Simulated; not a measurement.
# Nb3B2: from a guess to a relaxed structure

Where does this trial cell of Nb3B2 go when cell and atoms are let free?

Program: an electronic-structure code. Level of theory: DFT PBE, scalar-relativistic, plane waves, PAW. These are calculated values, not measurements.

### 1 The starting structure

Symmetry: Cmmm, No. 65, orthorhombic system. The conventional cell has a = 3.988 Å, b = 5.378 Å, c = 5.984 Å, α = 90.00°, β = 90.00°, γ = 90.00°. Nb (site symmetry mm2) is surrounded by 2 Nb at 1.97 to 2.01 Å. Nb (site symmetry mmm) has 4 B at 1.67 Å as nearest neighbours. B (site symmetry 2/m) has 2 Nb at 1.67 Å as nearest neighbours.

Structure file:

```
Nb B
1.0
     1.99411   -2.68918    0.00000
     1.99411    2.68918    0.00000
     0.00000    0.00000    5.98399
Nb B
3 2
Cartesian
  0.0000 0.0000 3.9789
  0.0000 0.0000 2.0050
  0.0000 0.0000 0.0000
  0.9971 1.3446 0.0000
  0.9971 -1.3446 0.0000
```

A structure generator made this guess: random cell by space group and Wyckoff sites (Cmmm, No. 65). Its size is a rough estimate.

### 2 A first look at the guess

Contents of input.yaml:

```yaml
crystal:
  lattice:
    - [1.99410983, -2.68918301, 0.0]
    - [1.99410983, 2.68918301, 0.0]
    - [0.0, 0.0, 5.98398943]
  atoms:
    - { symbol: Nb, position: [0.0, 0.0, 0.66493205] }
    - { symbol: Nb, position: [0.0, 0.0, 0.33506795] }
    - { symbol: Nb, position: [0.0, 0.0, 0.0] }
    - { symbol: B, position: [0.0, 0.5, 0.0] }
    - { symbol: B, position: [0.5, 0.0, 0.0] }
basis:
  ecutwfc: 420
kpoints:
  mp_grid: { grid: [6, 6, 4] }
hamiltonian:
  xc: pbe
scf:
  occupations: { method: gaussian, width: 0.1 }
  lower_state_search: "off"
output:
  forces: true
  stress: true
  eigenvalues: true
```

On the command line:

```console
> dft run input.yaml --threads 1 --pin off --max-ram 2560MiB --backend cpu --events-out ev --progress --plain --runs-dir out
```

Standard output, cut to the lines that bear on the results:

```text
Warning: RAYON_NUM_THREADS=1 ignored (pool sized by the plan → 1); use --threads N
[...]
Pseudopotentials: kind: paw
Pseudopotential: Nb, paw, valence charge 13, recommended cutoff 420 eV (normal), Nb.paw
Pseudopotential: B, paw, valence charge 3, recommended cutoff 420 eV (normal), B.paw
Functional definition: PBE
[...]
Crystal: 5 atoms, lattice volume = 64.179 Å³
Basis set: ecut = 420 eV, 1245 PW (Γ), exchange–correlation on 48×48×80 points (8 copies of the dense FFT grid, shifted against one another)
Bands: 28, of which v1, the nominal top of the filled ones, is band 23 counted from 1 (22 counted from 0)
Symmetry: 8 space group operations
Space group: Cmmm (ITA 65), of the structure as read, at distance tolerance 4.0e-5 Å
[...]
SCF converged after 8 iterations
Free energy (F): -13942.784606 eV
[...]
E sigma→0 (E₀):  -13942.776040 eV
Entropy (-TS):   -0.017132 eV (-3.426 meV/atom)
Fermi energy:    17.400458 eV
[...]
--- Forces (eV/Å), atoms counted from 1 ---
  atom   1  Nb     0.00000000     0.00000000    -3.26927266
  atom   2  Nb    -0.00000000    -0.00000000     3.26927266
  atom   3  Nb    -0.00000000     0.00000000     0.00000000
  atom   4  B      0.00000000    -0.00000000     0.00000000
  atom   5  B     -0.00000000    -0.00000000     0.00000000
[...]
--- Stress (GPa, compression-positive) ---
       73.772530       0.000000      -0.000000
        0.000000     133.646657       0.000000
       -0.000000       0.000000     196.633644
  P = ⅓ Tr σ = 134.6843 GPa (1346.843 kbar)
--- Band table (eV; the first three rows and the last of 39) ---
[...]
```

Run time: 1.8 s. Hardware: 1 thread of Intel Xeon 6975P-C (Granite Rapids), shared host; peak memory 0.39 GiB.

The probe gives pressure 134.7 GPa, largest force 3.27 eV/Å, gap on this mesh none (metal). A cheap, loose relaxation comes first.

[end of part 1 of 3]
